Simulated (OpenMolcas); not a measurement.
# Pd⁵⁺ among point charges: CASSCF and CASPT2 levels and susceptibility

How does a field of 4 point charges split the states of Pd⁵⁺, and what χT follows?

Method: state-averaged CASSCF and CASPT2, spin-orbit coupling by RASSI with atomic mean-field integrals. Code: OpenMolcas 26.06.

## (1) Starting point

```
Species                           : Pd⁵⁺ (palladium, Z = 46, 41 electrons)
Basis                             : ANO-RCC-VTZP [7s6p4d2f1g], 68 functions
Scalar Hamiltonian                : DKH2, point nucleus
Inactive shells                   : 1s 2s 2p 3s 3p 3d 4s 4p
Active space                      : 5 electrons in 5 orbitals (4d)
Some configurations of this space : 4d⁵
Orbitals                          : optimised for each spin and parity, averaged over all roots
```

Outer shells as boxes (Hund's rule):

4d5
```
4d [↑ ][↑ ][↑ ][↑ ][↑ ]
```

The ion sits among 4 point charges of -1.5 e arranged as a square (D4h), 1.72 Å from the ion.

Each step is its own input file, run in one work folder so that later steps find the files of earlier ones. Labels, J, g values, rates, χT and fits are worked out afterwards by a script from the matrices that RASSI stores. The input lists half of the charges; inversion (Group=XYZ) makes the rest.

## (2) GATEWAY and SEWARD: basis and integrals

Input file a.inp:

```
&GATEWAY
Coord
1

Pd 0.0 0.0 0.0
Basis=ANO-RCC-VTZP
Group=XYZ
NoMove
AngMom=0.0 0.0 0.0
AMFI
XField
2 Angstrom 0
1.720000 0.000000 0.000000 -1.500000
0.000000 1.720000 0.000000 -1.500000
&SEWARD
```

The run is started by

```bash
$ OMP_NUM_THREADS=1 MOLCAS_MEM=1689 MOLCAS_PROJECT=a pymolcas a.inp > a.log
```

What it wrote:

```text
Basis set label: PD.ANO-RCC...7S6P4D2F1G.

      Electronic valence basis set:
      ------------------
      Associated Effective Charge  46.000000 au
      Associated Actual Charge     46.000000 au
      Nuclear Model: Point charge

      Shell  nPrim  nBasis  Cartesian Spherical Contaminant
         s      21       7        X
         p      18       6        X
         d      13       4                 X
         f       6       2                 X
         g       4       1                 X
                  Relativistic Douglas-Kroll-Hess integrals:
                    - DKH order of Hamiltonian: 2
                    - DKH order of Properties : 0
                  Atomic mean-field integrals
```

## (3) Reference wave functions, sextets of even parity, 1 root

Input file a.inp:

```
&RASSCF
FileOrb=start.orb
Symmetry=1
Spin=6
nActEl=5 0 0
Inactive=9 9
Ras2=5 0
CIRoot=1 1 1
SDav=1
CIMx=300
Iter=120 100
PrWF=0.3
OrbListing=Nothing
MaxOrb=0
>>> COPY $Project.JobIph JOB001
```

start.orb holds the contracted functions of the basis, ordered by shell, or the orbitals of the step before.

What it wrote (excerpt; [...] marks lines left out):

```text
[...]
      Number of active orbitals                  5
[...]
      Spin quantum number                      2.5
[...]
      Active orbitals                            5   0
[...]
      Number of CSFs                             1
      Number of root(s) required                 1
[...]
      Convergence after  8 iterations
[...]
      Natural orbitals and occupation numbers for root  1
      sym 1:   1.000000   1.000000   1.000000   1.000000   1.000000
::    RASSCF root number  1 Total energy:  -5045.18569467
```

## (4) Reference wave functions, quartets of even parity, 24 roots

Input file a.inp:

```
&RASSCF
FileOrb=start.orb
Symmetry=1
Spin=4
nActEl=5 0 0
Inactive=9 9
Ras2=5 0
CIRoot=24 24 1
SDav=24
CIMx=300
Iter=120 100
PrWF=0.3
OrbListing=Nothing
MaxOrb=0
>>> COPY $Project.JobIph JOB002
```

What it wrote (excerpt; [...] marks lines left out):

```text
[...]
      Number of active orbitals                  5
[...]
      Spin quantum number                      1.5
[...]
      Active orbitals                            5   0
[...]
      Number of CSFs                            24
      Number of root(s) required                24
[...]
      Convergence after  7 iterations
[...]
      Natural orbitals and occupation numbers for root  1
      sym 1:   1.021394   1.871307   0.972655   1.007183   0.127461
      Natural orbitals and occupation numbers for root  2
      sym 1:   0.972655   1.007183   1.021394   1.871307   0.127461
      Natural orbitals and occupation numbers for root  3
      sym 1:   1.000000   1.000000   1.848150   1.000000   0.151850
::    RASSCF root number  1 Total energy:  -5045.07852620
::    RASSCF root number  2 Total energy:  -5045.07852620
::    RASSCF root number  3 Total energy:  -5045.07719815
[...]
::    RASSCF root number 21 Total energy:  -5044.90653449
::    RASSCF root number 22 Total energy:  -5044.89250712
::    RASSCF root number 23 Total energy:  -5044.89250712
::    RASSCF root number 24 Total energy:  -5044.87703813
```

## (5) Reference wave functions, doublets of even parity, 75 roots

Input file a.inp:

```
&RASSCF
FileOrb=start.orb
Symmetry=1
Spin=2
nActEl=5 0 0
Inactive=9 9
Ras2=5 0
CIRoot=75 75 1
SDav=75
CIMx=300
Iter=120 100
PrWF=0.3
OrbListing=Nothing
MaxOrb=0
>>> COPY $Project.JobIph JOB003
```

What it wrote (excerpt; [...] marks lines left out):

```text
[...]
      Number of active orbitals                  5
[...]
      Spin quantum number                      0.5
[...]
      Active orbitals                            5   0
[...]
      Number of CSFs                            75
      Number of root(s) required                75
[...]
      Convergence after  7 iterations
[...]
      Natural orbitals and occupation numbers for root  1
      sym 1:   1.048792   1.706700   0.409458   1.706700   0.128350
      Natural orbitals and occupation numbers for root  2
      sym 1:   1.091621   1.827677   1.033713   0.875007   0.171982
      Natural orbitals and occupation numbers for root  3
      sym 1:   0.875007   1.091621   1.827677   1.033713   0.171982
::    RASSCF root number  1 Total energy:  -5045.00771304
::    RASSCF root number  2 Total energy:  -5045.00596721
::    RASSCF root number  3 Total energy:  -5045.00596721
[...]
::    RASSCF root number 27 Total energy:  -5044.95292375
::    RASSCF root number 28 Total energy:  -5044.94738812
::    RASSCF root number 29 Total energy:  -5044.94738812
::    RASSCF root number 30 Total energy:  -5044.94237415
```

## (6) RASSI: spin-orbit coupling between the states

Input file a.inp:

```
&RASSI
NrOfJobIphs=3 1 24 75
1
1 2 3 4 5 6 7 8 9 10 11 12 13 14 15 16 17 18 19 20 21 22 23 24
1 2 3 4 5 6 7 8 9 10 11 12 13 14 15 16 17 18 19 20 21 22 23 24 25 26 27
28 29 30 31 32 33 34 35 36 37 38 39 40 41 42 43 44 45 46 47 48 49 50 51
52 53 54 55 56 57 58 59 60 61 62 63 64 65 66 67 68 69 70 71 72 73 74 75
IphNames
JOB001
JOB002
JOB003
EJob
SpinOrbit
DIPRint=1.0
SOCoupling=1000.0
Subsets=2
Property=9
'ANGMOM' 1 'ANGMOM' 2 'ANGMOM' 3 'MLTPL  1' 1 'MLTPL  1' 2 'MLTPL  1' 3
'AMFI' 1 'AMFI' 2 'AMFI' 3
SOProperty=3
'ANGMOM' 1 'ANGMOM' 2 'ANGMOM' 3
```

What it wrote (excerpt; [...] marks lines left out):

```text
SPIN-FREE ENERGIES:
  (Shifted by EMIN (a.u.) =      -5045.1856946710)
 SF State       Relative EMIN(au)   Rel lowest level(eV)    D:o, cm**(-1)      L_eff
     1             0.0000000000        0.0000000000              0.0000         0.0
     2             0.1071684699        2.9162026279          23520.7604         3.3
     3             0.1071684699        2.9162026279          23520.7604         3.3
     4             0.1084965177        2.9523406487          23812.2332         3.4
     5             0.1293960708        3.5210464607          28399.1549         3.4
     6             0.1319597619        3.5908080501          28961.8201         3.7
     7             0.1348932378        3.6706319948          29605.6436         3.2
     8             0.1348932378        3.6706319948          29605.6436         3.2
     9             0.1491116671        4.0575351679          32726.2282         4.0
    10             0.1500887217        4.0841221782          32940.6669         4.0
[...]
Eigenvalues of complex Hamiltonian:
   -----------------------------------
  (Shifted by EMIN (a.u.) =      -5045.1856946710)
 SO State       Relative EMIN(au)   Rel lowest level(eV)    D:o, cm**(-1)     J-value
     1            -0.0025363559        0.0000000000              0.0000         2.5
     2            -0.0025363559        0.0000000000              0.0000         2.5
     3            -0.0024725699        0.0017357058             13.9994         2.1
     4            -0.0024725699        0.0017357058             13.9994         2.1
     5            -0.0023548774        0.0049382816             39.8299         1.2
     6            -0.0023548774        0.0049382816             39.8299         1.2
     7             0.0982163262        2.7416201487          22112.6578         3.8
     8             0.0982163262        2.7416201487          22112.6578         3.8
     9             0.0983298095        2.7447081867          22137.5645         3.4
    10             0.0983298095        2.7447081867          22137.5645         3.4
    11             0.1003575298        2.7998852685          22582.5977         2.7
[...]
```

These steps: 23 s of run time, 1 thread, shared host.

States without spin-orbit coupling:

| state | degeneracy | E (cm-1) | free-ion L (%) |
| --- | --- | --- | --- |
| 6A1 | 1 | 0 | S (100) |
| 4E | 2 | 23521 | G (55) |
| 4B1 | 1 | 23812 | G (53) |
| 4A2 | 1 | 28399 | G (70) |
| 4B2 | 1 | 28962 | G (74) |
| 4E | 2 | 29606 | G (52) |
| 4A1 | 1 | 32726 | G (100) |
| 4A1 | 1 | 32941 | G (100) |
| 4E | 2 | 33165 | G (71) |
| 4B1 | 1 | 36866 | D (59) |
| 4B2 | 1 | 37486 | D (73) |
| 2B2 | 1 | 39062 | I (58) |
| 2E | 2 | 39446 | I (60) |
| 4A1 | 1 | 40040 | D (100) |
| 2A1 | 1 | 40063 | I (60) |
| 2A2 | 1 | 40906 | I (55) |
| 2E | 2 | 42086 | I (57) |
| 4A2 | 1 | 42154 | P (71) |
| 2B1 | 1 | 42640 | I (62) |
| 2A1 | 1 | 42803 | I (50) |
| 2B2 | 1 | 43380 | I (42) |
| 2E | 2 | 44084 | I (40) |
| 4E | 2 | 44194 | P (54) |
| 2E | 2 | 44794 | I (37) |

With spin-orbit coupling:

| E (cm-1) | Degeneracy | Label | 2S+1 | g |
| --- | --- | --- | --- | --- |
| 0.0 | 2 | E1/2 | 6 | 2.00 5.99 5.99 |
| 14.0 | 2 | E3/2 | 6 | 0.24 0.24 5.97 |
| 39.8 | 2 | E3/2 | 6 | 0.24 0.24 9.97 |
| 22113 | 2 | E3/2 | 4 | 1.25 5.48 5.48 |
| 22138 | 2 | E1/2 | 4 | 2.63 2.71 2.71 |
| 22583 | 2 | E1/2 | 4 | 2.59 2.59 5.53 |
| 23809 | 2 | E3/2 | 4 | 1.55 3.02 3.02 |
| 24470 | 2 | E1/2 | 4 | 0.24 0.24 4.41 |
| 24987 | 2 | E3/2 | 4 | 1.02 1.02 1.28 |
| 28079 | 2 | E3/2 | 4 | 0.93 0.93 4.12 |
| 28423 | 2 | E3/2 | 4 | 1.40 4.40 4.40 |
| 28520 | 2 | E1/2 | 4 | 1.25 1.25 3.15 |
| 28766 | 2 | E1/2 | 4 | 1.87 4.03 4.03 |
| 28878 | 2 | E1/2 | 4 | 1.94 1.94 6.12 |
| 30028 | 2 | E1/2 | 4 | 0.45 0.45 5.45 |
| 30355 | 2 | E3/2 | 4 | 1.28 1.59 1.59 |
| 31013 | 2 | E3/2 | 4 | 0.38 0.38 6.32 |
| 32332 | 2 | E1/2 | 4 | 1.02 1.02 1.19 |
| 32608 | 2 | E3/2 | 4 | 0.12 0.12 5.50 |
| 32684 | 2 | E1/2 | 4 | 2.51 3.49 3.49 |
| 32852 | 2 | E1/2 | 4 | 1.90 6.73 6.73 |
| 32855 | 2 | E3/2 | 4 | 0.02 0.02 5.66 |
| 33062 | 2 | E1/2 | 4 | 2.33 3.59 3.59 |
| 33106 | 2 | E3/2 | 4 | 0.20 0.20 4.63 |

The table of states holds 24 of 76 computed; the rest, higher up, is left out. Principal g values are given for doublets only; a zero marks a field direction without first-order Zeeman splitting.

Powder χT (cm³ K/mol): 2.76 at 2 K, 3.30 at 5 K, 3.80 at 10 K, 4.13 at 20 K, 4.31 at 50 K, 4.34 at 100 K, 4.35 at 150 K, 4.35 at 200 K, 4.36 at 250 K, 4.36 at 300 K.

(Part 1 of 2 ends here.)

Of two timed runs behind this, the shorter needed 12 s of wall time and the longer 23 s, on one thread (processor not recorded).
